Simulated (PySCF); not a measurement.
# Te⁺ (quartet): changing the method, part 2 of 3

PySCF 2.14.0; each run moves one setting of the base script, with the edits that it forces. Earlier steps stand in the parts before.

## 4. CASSCF (ROHF)

Variant 2 changes step after the SCF: none → casscf; SCF type: ROKS → ROHF; functional: blyp → none (Hartree–Fock); active space: none → 7 electrons in 8 orbitals.

The input, input.py:

```python
from pyscf import gto, scf, mcscf

mol = gto.M(
    atom='Te 0 0 0',
    basis='jorge-dzp',
    charge=1,
    spin=3,
    symmetry=True,
    verbose=4,
)
mf = scf.ROHF(mol)
mf.kernel()
mc = mcscf.CASSCF(mf, 8, 7)
mc.kernel()
mc.analyze()
mf.dip_moment()
print('orbital energies (hartree):', mf.mo_energy[..., max(0, mol.nelec[1]-3):mol.nelec[0]+3].round(4))
```

Command:

```bash
> python input.py
```

Standard output:

```text
PySCF version 2.14.0

[INPUT] verbose = 4
[INPUT] num. atoms = 1
[INPUT] num. electrons = 51
[INPUT] charge = 1
[INPUT] spin (= nelec alpha-beta = 2S) = 3
[INPUT] symmetry True subgroup None
[INPUT] Mole.unit = angstrom
[INPUT] Symbol           X                Y                Z      unit          X                Y                Z       unit  Magmom
[INPUT]  1 Te     0.000000000000   0.000000000000   0.000000000000 AA    0.000000000000   0.000000000000   0.000000000000 Bohr   0.0

nuclear repulsion = 0
point group symmetry = SO3
symmetry origin: [0. 0. 0.]
symmetry axis x: [1. 0. 0.]
symmetry axis y: [0. 1. 0.]
symmetry axis z: [0. 0. 1.]
num. orbitals of irrep s+0 = 8
num. orbitals of irrep p-1 = 6
num. orbitals of irrep p+0 = 6
num. orbitals of irrep p+1 = 6
num. orbitals of irrep d-2 = 3
num. orbitals of irrep d-1 = 3
num. orbitals of irrep d+0 = 3
num. orbitals of irrep d+1 = 3
num. orbitals of irrep d+2 = 3
num. orbitals of irrep f-3 = 1
num. orbitals of irrep f-2 = 1
num. orbitals of irrep f-1 = 1
num. orbitals of irrep f+0 = 1
num. orbitals of irrep f+1 = 1
num. orbitals of irrep f+2 = 1
num. orbitals of irrep f+3 = 1
number of shells = 18
number of NR pGTOs = 111
number of NR cGTOs = 48
basis = jorge-dzp
ecp = {}

******** <class 'pyscf.scf.hf_symm.SymAdaptedROHF'> ********
method = SymAdaptedROHF
initial guess = minao
damping factor = 0
level_shift factor = 0
DIIS = <class 'pyscf.scf.diis.CDIIS'>
diis_start_cycle = 1
diis_space = 8
diis_damp = 0
SCF conv_tol = 1e-09
SCF conv_tol_grad = None
SCF max_cycles = 50
direct_scf = True
direct_scf_tol = 1e-13
num. doubly occ = 24  num. singly occ = 3
Freeze 0 electrons in irreps []
    51 free electrons in irreps s+0 p-1 p+0 p+1 d-2 d-1 d+0 d+1 d+2 f-3 f-2 f-1 f+0 f+1 f+2 f+3
Set gradient conv threshold to 3.16228e-05
init E= -6566.70370049259
HOMO (p+0) = -0.44159361335673  LUMO (p+0) = 0.15054490515174
cycle= 1 E= -6605.7302650479  delta_E=  -39  |g|= 1.79  |ddm|= 2.46
HOMO (p+0) = -0.486663830418834  LUMO (p+1) = 0.0617006365409729
cycle= 2 E= -6605.74793215512  delta_E= -0.0177  |g|= 0.103  |ddm|= 0.327
HOMO (p+1) = -0.474552513964312  LUMO (p+0) = 0.061786707173269
cycle= 3 E= -6605.74801597097  delta_E= -8.38e-05  |g|= 0.00505  |ddm|= 0.0249
HOMO (p+0) = -0.474310689433686  LUMO (p+1) = 0.0616271666857138
cycle= 4 E= -6605.74801681649  delta_E= -8.46e-07  |g|= 0.000387  |ddm|= 0.00329
HOMO (p+0) = -0.474196730191444  LUMO (p+0) = 0.0616296760008588
cycle= 5 E= -6605.74801682999  delta_E= -1.35e-08  |g|= 4.26e-05  |ddm|= 0.000693
HOMO (p+1) = -0.474208328569546  LUMO (p+1) = 0.0616269278812567
cycle= 6 E= -6605.74801683034  delta_E= -3.55e-10  |g|= 5.35e-06  |ddm|= 0.000103
HOMO (p+0) = -0.474209071146227  LUMO (p+1) = 0.0616267337811784
Extra cycle  E= -6605.74801683036  delta_E= -1.46e-11  |g|= 1.24e-06  |ddm|= 2.42e-05
converged SCF energy = -6605.74801683036

******** <class 'pyscf.mcscf.mc1step_symm.SymAdaptedCASSCF'> ********
CAS (5e+2e, 8o), ncore = 22, nvir = 18
max_cycle_macro = 50
max_cycle_micro = 4
conv_tol = 1e-07
conv_tol_grad = None
orbital rotation max_stepsize = 0.02
orbital rotation threshold for CI restart = 0.01
augmented hessian ah_max_cycle = 30
augmented hessian ah_conv_tol = 1e-12
augmented hessian ah_linear dependence = 1e-14
augmented hessian ah_level shift = 1e-08
augmented hessian ah_start_tol = 2.5
augmented hessian ah_start_cycle = 3
augmented hessian ah_grad_trust_region = 3
kf_trust_region = 3
kf_interval = 4
ci_response_space = 4
ci_grad_trust_region = 3
with_dep4 0
natorb = False
canonicalization = True
sorting_mo_energy = False
ao2mo_level = 2
internal_rotation = False
******** <class 'pyscf.fci.direct_spin1_symm.FCISolver'> ********
max. cycles = 50
conv_tol = 1e-08
davidson only = False
linear dependence = 1e-12
level shift = 0.001
max iter space = 12
nroots = 1
pspace_size = 400
spin = None
CI wfn symmetry = None
Symmetries of active orbitals: d+2 s+0 p-1 p+0 p+1 p-1 p+0 p+1

WARN: Wave-function symmetry for SO3 not supported. Wfn symmetry is mapped to D2h/C2v group.

WARN: mwfnsym Id 4 not found in group SO3. This might be caused by the projection from high-symmetry group to D2h symmetry.

Active space CI wfn symmetry = 4
CASCI E = -6605.75001124809  S^2 = 3.7500000
Set conv_tol_grad to 0.000316228
macro iter   1 (  7 JK    2 micro), CASSCF E = -6605.75002525234  dE = -1.40042548e-05  S^2 = 3.7500000
               |grad[o]|=0.00338  |grad[c]|=0.000132  |ddm|=0.000302  |maxRot[o]|=0.0129
macro iter   2 (  6 JK    1 micro), CASSCF E = -6605.75002525466  dE = -2.31921149e-09  S^2 = 3.7500000
               |grad[o]|=0.00083  |grad[c]|=5.54e-06  |ddm|=    0  |maxRot[o]|=8.46e-05
macro iter   3 (  3 JK    1 micro), CASSCF E = -6605.75002525583  dE = -1.16688170e-09  S^2 = 3.7500000
               |grad[o]|=0.00043  |grad[c]|=4.66e-06  |ddm|=    0  |maxRot[o]|=0.000109
macro iter   4 (  1 JK    1 micro), CASSCF E = -6605.75002525583  dE =  0.00000000e+00  S^2 = 3.7500000
               |grad[o]|=2.56e-05  |grad[c]|=7.33e-07  |ddm|=    0  |maxRot[o]|=    0
1-step CASSCF converged in   4 macro ( 17 JK   5 micro) steps
CASSCF canonicalization
Density matrix diagonal elements [1.99994245e+00 1.99778194e+00 1.00012276e+00 1.00010068e+00
 1.00012276e+00 6.54040494e-04 6.21333949e-04 6.54040494e-04]
CASSCF energy = -6605.75002525583
CASCI E = -6605.75002525583  E(CI) = -17.5193155304751  S^2 = 3.7500000
Natural occ [1.99994245e+00 1.99778194e+00 1.00013919e+00 1.00011525e+00
 1.00013919e+00 6.37605171e-04 6.06766293e-04 6.37605171e-04]
Natural orbital (expansion on meta-Lowdin AOs) in CAS space
               #1        #2        #3        #4        #5
0 Te 1s         -0.00000   0.00154   0.00000  -0.00000  -0.00000
0 Te 2s         -0.00000   0.00473   0.00000  -0.00000  -0.00000
0 Te 3s          0.00000  -0.00835  -0.00000  -0.00000   0.00000
0 Te 4s          0.00000  -0.00041   0.00000  -0.00000  -0.00000
0 Te 5s         -0.00000   0.99885  -0.00000  -0.00000   0.00000
0 Te 6s          0.00000   0.03110  -0.00000   0.00000   0.00000
0 Te 7s         -0.00000   0.01159  -0.00000   0.00000   0.00000
0 Te 8s         -0.00000  -0.03326  -0.00000   0.00000   0.00000
0 Te 2px         0.00000   0.00000   0.00000  -0.00000  -0.00136
0 Te 2py         0.00000  -0.00000  -0.00136  -0.00000  -0.00000
0 Te 2pz         0.00000  -0.00000  -0.00000  -0.00136   0.00000
0 Te 3px         0.00000   0.00000  -0.00000  -0.00000  -0.00199
0 Te 3py        -0.00000  -0.00000  -0.00199  -0.00000   0.00000
0 Te 3pz        -0.00000   0.00000  -0.00000  -0.00199   0.00000
0 Te 4px         0.00000  -0.00000  -0.00000   0.00000   0.01235
0 Te 4py         0.00000   0.00000   0.01235   0.00000   0.00000
0 Te 4pz        -0.00000  -0.00000   0.00000   0.01234   0.00000
0 Te 5px         0.00000  -0.00000   0.00000   0.00000  -0.99174
0 Te 5py         0.00000   0.00000  -0.99174   0.00000   0.00000
0 Te 5pz         0.00000  -0.00000  -0.00000  -0.99171   0.00000
0 Te 6px        -0.00000   0.00000  -0.00000   0.00000   0.10836
0 Te 6py        -0.00000  -0.00000   0.10836   0.00000  -0.00000
0 Te 6pz        -0.00000   0.00000   0.00000   0.10859   0.00000
0 Te 7px        -0.00000   0.00000  -0.00000   0.00000  -0.06746
0 Te 7py        -0.00000  -0.00000  -0.06746   0.00000  -0.00000
0 Te 7pz        -0.00000   0.00000   0.00000  -0.06753   0.00000
0 Te 3dxy       -0.00000   0.00000   0.00000  -0.00000   0.00000
0 Te 3dyz       -0.00000   0.00000   0.00000   0.00000   0.00000
0 Te 3dz^2      -0.00000   0.00000  -0.00000   0.00000   0.00000
0 Te 3dxz       -0.00000  -0.00000  -0.00000   0.00000   0.00000
0 Te 3dx2-y2     0.00216   0.00000  -0.00000   0.00000   0.00000
0 Te 4dxy        0.00000   0.00000  -0.00000  -0.00000   0.00000
0 Te 4dyz        0.00000   0.00000  -0.00000   0.00000   0.00000
0 Te 4dz^2      -0.00000  -0.00000   0.00000  -0.00000   0.00000
0 Te 4dxz       -0.00000   0.00000   0.00000   0.00000  -0.00000
0 Te 4dx2-y2     0.99991  -0.00000   0.00000   0.00000   0.00000
0 Te 5dxy       -0.00000  -0.00000  -0.00000  -0.00000  -0.00000
0 Te 5dyz       -0.00000  -0.00000  -0.00000  -0.00000  -0.00000
0 Te 5dz^2      -0.00000  -0.00000  -0.00000  -0.00000  -0.00000
0 Te 5dxz        0.00000  -0.00000  -0.00000   0.00000   0.00000
0 Te 5dx2-y2     0.01338  -0.00000  -0.00000  -0.00000  -0.00000
0 Te 4f-3        0.00000   0.00000  -0.00000  -0.00000   0.00000
0 Te 4f-2        0.00000  -0.00000   0.00000   0.00000   0.00000
0 Te 4f-1        0.00000   0.00000  -0.00000   0.00000   0.00000
0 Te 4f+0        0.00000   0.00000   0.00000   0.00000  -0.00000
0 Te 4f+1        0.00000  -0.00000   0.00000   0.00000  -0.00000
0 Te 4f+2       -0.00000  -0.00000   0.00000  -0.00000  -0.00000
0 Te 4f+3       -0.00000   0.00000   0.00000   0.00000   0.00000
               #6        #7        #8
0 Te 1s         -0.00000   0.00000   0.00000
0 Te 2s         -0.00000   0.00000   0.00000
0 Te 3s          0.00000   0.00000  -0.00000
0 Te 4s         -0.00000   0.00000   0.00000
0 Te 5s          0.00000   0.00000  -0.00000
0 Te 6s          0.00000  -0.00000  -0.00000
0 Te 7s          0.00000  -0.00000  -0.00000
0 Te 8s          0.00000  -0.00000  -0.00000
0 Te 2px        -0.00000   0.00000   0.00110
0 Te 2py         0.00110   0.00000  -0.00000
0 Te 2pz         0.00000   0.00103   0.00000
0 Te 3px         0.00000   0.00000   0.00159
0 Te 3py         0.00159   0.00000  -0.00000
0 Te 3pz         0.00000   0.00150  -0.00000
0 Te 4px         0.00000  -0.00000  -0.00563
0 Te 4py        -0.00563  -0.00000  -0.00000
0 Te 4pz        -0.00000  -0.00569  -0.00000
0 Te 5px         0.00000  -0.00000  -0.12369
0 Te 5py        -0.12369  -0.00000   0.00000
0 Te 5pz        -0.00000  -0.12406  -0.00000
0 Te 6px         0.00000  -0.00000  -0.94723
0 Te 6py        -0.94723  -0.00000  -0.00000
0 Te 6pz        -0.00000  -0.94587  -0.00000
0 Te 7px         0.00000  -0.00000   0.29567
0 Te 7py         0.29567   0.00000   0.00000
0 Te 7pz        -0.00000   0.29983  -0.00000
0 Te 3dxy       -0.00000   0.00000  -0.00000
0 Te 3dyz       -0.00000  -0.00000  -0.00000
0 Te 3dz^2       0.00000  -0.00000  -0.00000
0 Te 3dxz        0.00000  -0.00000  -0.00000
0 Te 3dx2-y2     0.00000  -0.00000  -0.00000
0 Te 4dxy        0.00000   0.00000  -0.00000
0 Te 4dyz        0.00000  -0.00000   0.00000
0 Te 4dz^2      -0.00000   0.00000  -0.00000
0 Te 4dxz       -0.00000  -0.00000   0.00000
0 Te 4dx2-y2    -0.00000  -0.00000  -0.00000
0 Te 5dxy        0.00000   0.00000  -0.00000
0 Te 5dyz       -0.00000  -0.00000   0.00000
0 Te 5dz^2       0.00000   0.00000   0.00000
0 Te 5dxz        0.00000  -0.00000  -0.00000
0 Te 5dx2-y2     0.00000   0.00000  -0.00000
0 Te 4f-3       -0.00000   0.00000  -0.00000
0 Te 4f-2       -0.00000  -0.00000  -0.00000
0 Te 4f-1       -0.00000   0.00000  -0.00000
0 Te 4f+0       -0.00000   0.00000   0.00000
0 Te 4f+1       -0.00000  -0.00000  -0.00000
0 Te 4f+2       -0.00000  -0.00000   0.00000
0 Te 4f+3       -0.00000  -0.00000   0.00000
<mo_coeff-mcscf|mo_coeff-hf>  1      1        1.00000000
<mo_coeff-mcscf|mo_coeff-hf>  2      2        0.99999999
<mo_coeff-mcscf|mo_coeff-hf>  3      3        1.00000000
<mo_coeff-mcscf|mo_coeff-hf>  4      4        1.00000000
<mo_coeff-mcscf|mo_coeff-hf>  5      5        1.00000000
<mo_coeff-mcscf|mo_coeff-hf>  6      6        0.99999935
<mo_coeff-mcscf|mo_coeff-hf>  7      7        1.00000000
<mo_coeff-mcscf|mo_coeff-hf>  8      8        1.00000000
<mo_coeff-mcscf|mo_coeff-hf>  9      9        1.00000000
<mo_coeff-mcscf|mo_coeff-hf>  10     10       1.00000000
<mo_coeff-mcscf|mo_coeff-hf>  11     11       1.00000000
<mo_coeff-mcscf|mo_coeff-hf>  12     12       1.00000000
<mo_coeff-mcscf|mo_coeff-hf>  13     13       1.00000000
<mo_coeff-mcscf|mo_coeff-hf>  14     14       0.99998806
<mo_coeff-mcscf|mo_coeff-hf>  15     15       0.99998153
<mo_coeff-mcscf|mo_coeff-hf>  16     16       1.00000000
<mo_coeff-mcscf|mo_coeff-hf>  17     17       1.00000000
<mo_coeff-mcscf|mo_coeff-hf>  18     18       1.00000000
<mo_coeff-mcscf|mo_coeff-hf>  19     19       1.00000000
<mo_coeff-mcscf|mo_coeff-hf>  20     20       1.00000000
<mo_coeff-mcscf|mo_coeff-hf>  21     21       1.00000000
<mo_coeff-mcscf|mo_coeff-hf>  22     22       1.00000000
<mo_coeff-mcscf|mo_coeff-hf>  23     23       0.99998806
<mo_coeff-mcscf|mo_coeff-hf>  24     24       0.99997964
<mo_coeff-mcscf|mo_coeff-hf>  25     25       1.00000000
<mo_coeff-mcscf|mo_coeff-hf>  26     26       1.00000000
<mo_coeff-mcscf|mo_coeff-hf>  27     27       1.00000000
<mo_coeff-mcscf|mo_coeff-hf>  28     28       0.99991434
<mo_coeff-mcscf|mo_coeff-hf>  29     29       0.99996219
<mo_coeff-mcscf|mo_coeff-hf>  30     30       0.99991434
<mo_coeff-mcscf|mo_coeff-hf>  31     31       0.99999877
<mo_coeff-mcscf|mo_coeff-hf>  32     32       1.00000000
<mo_coeff-mcscf|mo_coeff-hf>  33     33       1.00000000
<mo_coeff-mcscf|mo_coeff-hf>  34     34       1.00000000
<mo_coeff-mcscf|mo_coeff-hf>  35     35       1.00000000
<mo_coeff-mcscf|mo_coeff-hf>  36     36       1.00000000
<mo_coeff-mcscf|mo_coeff-hf>  37     37       1.00000000
<mo_coeff-mcscf|mo_coeff-hf>  38     38       1.00000000
<mo_coeff-mcscf|mo_coeff-hf>  39     39       1.00000000
<mo_coeff-mcscf|mo_coeff-hf>  40     40       1.00000000
<mo_coeff-mcscf|mo_coeff-hf>  41     41       1.00000000
<mo_coeff-mcscf|mo_coeff-hf>  42     42       1.00000000
<mo_coeff-mcscf|mo_coeff-hf>  43     43       1.00000000
<mo_coeff-mcscf|mo_coeff-hf>  44     44       0.99991433
<mo_coeff-mcscf|mo_coeff-hf>  45     45       0.99996219
<mo_coeff-mcscf|mo_coeff-hf>  46     46       0.99991433
<mo_coeff-mcscf|mo_coeff-hf>  47     47       1.00000000
<mo_coeff-mcscf|mo_coeff-hf>  48     48       1.00000000
** Largest CI components **
  [alpha occ-orbitals] [beta occ-orbitals]            CI coefficient
  [0 1 2 3 4]          [0 1]                          -0.999250549348
 ** Mulliken pop on meta-lowdin orthogonal AOs  **
 ** Mulliken pop  **
pop of  0 Te 1s           1.99272
pop of  0 Te 2s           1.99235
pop of  0 Te 3s           1.99367
pop of  0 Te 4s           1.99728
pop of  0 Te 5s           1.99339
pop of  0 Te 6s           0.00935
pop of  0 Te 7s           0.00975
pop of  0 Te 8s           0.00926
pop of  0 Te 2px          1.99944
pop of  0 Te 2py          1.99944
pop of  0 Te 2pz          1.99944
pop of  0 Te 3px          1.99908
pop of  0 Te 3py          1.99908
pop of  0 Te 3pz          1.99908
pop of  0 Te 4px          1.99898
pop of  0 Te 4py          1.99898
pop of  0 Te 4pz          1.99898
pop of  0 Te 5px          0.98395
pop of  0 Te 5py          0.98395
pop of  0 Te 5pz          0.98387
pop of  0 Te 6px          0.01253
pop of  0 Te 6py          0.01253
pop of  0 Te 6pz          0.01255
pop of  0 Te 7px          0.00680
pop of  0 Te 7py          0.00680
pop of  0 Te 7pz          0.00681
pop of  0 Te 3dxy         1.99997
pop of  0 Te 3dyz         1.99997
pop of  0 Te 3dz^2        1.99997
pop of  0 Te 3dxz         1.99997
pop of  0 Te 3dx2-y2      1.99997
pop of  0 Te 4dxy         1.99965
pop of  0 Te 4dyz         1.99965
pop of  0 Te 4dz^2        1.99965
pop of  0 Te 4dxz         1.99965
pop of  0 Te 4dx2-y2      1.99958
pop of  0 Te 5dxy         0.00038
pop of  0 Te 5dyz         0.00038
pop of  0 Te 5dz^2        0.00038
pop of  0 Te 5dxz         0.00038
pop of  0 Te 5dx2-y2      0.00039
pop of  0 Te 4f-3         0.00000
pop of  0 Te 4f-2         0.00000
pop of  0 Te 4f-1         0.00000
pop of  0 Te 4f+0         0.00000
pop of  0 Te 4f+1         0.00000
pop of  0 Te 4f+2         0.00000
pop of  0 Te 4f+3         0.00000
 ** Mulliken atomic charges  **
charge of    0Te =      1.00000
Mulliken spin population analysis on meta-Lowdin AOs:
 ** Mulliken pop on meta-lowdin orthogonal AOs  **
 ** Mulliken pop  **
pop of  0 Te 1s           0.00000
pop of  0 Te 2s           0.00000
pop of  0 Te 3s           0.00000
pop of  0 Te 4s           0.00000
pop of  0 Te 5s           0.00003
pop of  0 Te 6s           0.00000
pop of  0 Te 7s           0.00000
pop of  0 Te 8s           0.00000
pop of  0 Te 2px          0.00000
pop of  0 Te 2py          0.00000
pop of  0 Te 2pz          0.00000
pop of  0 Te 3px          0.00000
pop of  0 Te 3py          0.00000
pop of  0 Te 3pz          0.00000
pop of  0 Te 4px          0.00015
pop of  0 Te 4py          0.00015
pop of  0 Te 4pz          0.00015
pop of  0 Te 5px          0.98307
pop of  0 Te 5py          0.98307
pop of  0 Te 5pz          0.98303
pop of  0 Te 6px          0.01218
pop of  0 Te 6py          0.01218
pop of  0 Te 6pz          0.01221
pop of  0 Te 7px          0.00459
pop of  0 Te 7py          0.00459
pop of  0 Te 7pz          0.00460
pop of  0 Te 3dxy         0.00000
pop of  0 Te 3dyz         0.00000
pop of  0 Te 3dz^2        0.00000
pop of  0 Te 3dxz         0.00000
pop of  0 Te 3dx2-y2     -0.00000
pop of  0 Te 4dxy         0.00000
pop of  0 Te 4dyz         0.00000
pop of  0 Te 4dz^2        0.00000
pop of  0 Te 4dxz         0.00000
pop of  0 Te 4dx2-y2     -0.00002
pop of  0 Te 5dxy         0.00000
pop of  0 Te 5dyz         0.00000
pop of  0 Te 5dz^2        0.00000
pop of  0 Te 5dxz         0.00000
pop of  0 Te 5dx2-y2     -0.00000
pop of  0 Te 4f-3         0.00000
pop of  0 Te 4f-2         0.00000
pop of  0 Te 4f-1         0.00000
pop of  0 Te 4f+0         0.00000
pop of  0 Te 4f+1         0.00000
pop of  0 Te 4f+2         0.00000
pop of  0 Te 4f+3         0.00000
 ** Mulliken atomic charges  **
charge of    0Te =     49.00000
spop of 0 Te 1s         0.00000
spop of 0 Te 2s         0.00000
spop of 0 Te 3s         0.00000
spop of 0 Te 4s         0.00000
spop of 0 Te 5s         0.00003
spop of 0 Te 6s         0.00000
spop of 0 Te 7s         0.00000
spop of 0 Te 8s         0.00000
spop of 0 Te 2px        0.00000
spop of 0 Te 2py        0.00000
spop of 0 Te 2pz        0.00000
spop of 0 Te 3px        0.00000
spop of 0 Te 3py        0.00000
spop of 0 Te 3pz        0.00000
spop of 0 Te 4px        0.00015
spop of 0 Te 4py        0.00015
spop of 0 Te 4pz        0.00015
spop of 0 Te 5px        0.98307
spop of 0 Te 5py        0.98307
spop of 0 Te 5pz        0.98303
spop of 0 Te 6px        0.01218
spop of 0 Te 6py        0.01218
spop of 0 Te 6pz        0.01221
spop of 0 Te 7px        0.00459
spop of 0 Te 7py        0.00459
spop of 0 Te 7pz        0.00460
spop of 0 Te 3dxy       0.00000
spop of 0 Te 3dyz       0.00000
spop of 0 Te 3dz^2      0.00000
spop of 0 Te 3dxz       0.00000
spop of 0 Te 3dx2-y2   -0.00000
spop of 0 Te 4dxy       0.00000
spop of 0 Te 4dyz       0.00000
spop of 0 Te 4dz^2      0.00000
spop of 0 Te 4dxz       0.00000
spop of 0 Te 4dx2-y2   -0.00002
spop of 0 Te 5dxy       0.00000
spop of 0 Te 5dyz       0.00000
spop of 0 Te 5dz^2      0.00000
spop of 0 Te 5dxz       0.00000
spop of 0 Te 5dx2-y2   -0.00000
spop of 0 Te 4f-3       0.00000
spop of 0 Te 4f-2       0.00000
spop of 0 Te 4f-1       0.00000
spop of 0 Te 4f+0       0.00000
spop of 0 Te 4f+1       0.00000
spop of 0 Te 4f+2       0.00000
spop of 0 Te 4f+3       0.00000
Mulliken atomic spins:
spin of  0Te =      3.00000

WARN: System has nonzero charge 1; the dipole moment is origin-dependent.
Location of origin: [0. 0. 0.]

Dipole moment(X, Y, Z, Debye):  0.00000,  0.00000,  0.00000
orbital energies (hartree): [-2.1794 -2.1794 -1.0383 -0.4742 -0.4742 -0.4742  0.0616  0.0616  0.0616]
```

Wall time 2 s (1 thread, shared host).

Outcome: E(SCF) = -6605.748017 Eh, 6 cycles, E(CAS) − E(SCF) = -0.00201 Eh.

Natural occupations of the active orbitals: 2.00, 2.00, 1.00, 1.00, 1.00, 0.00, 0.00, 0.00. All lie within 0.1 of a whole number.

(Continued in part 3 of 3.)
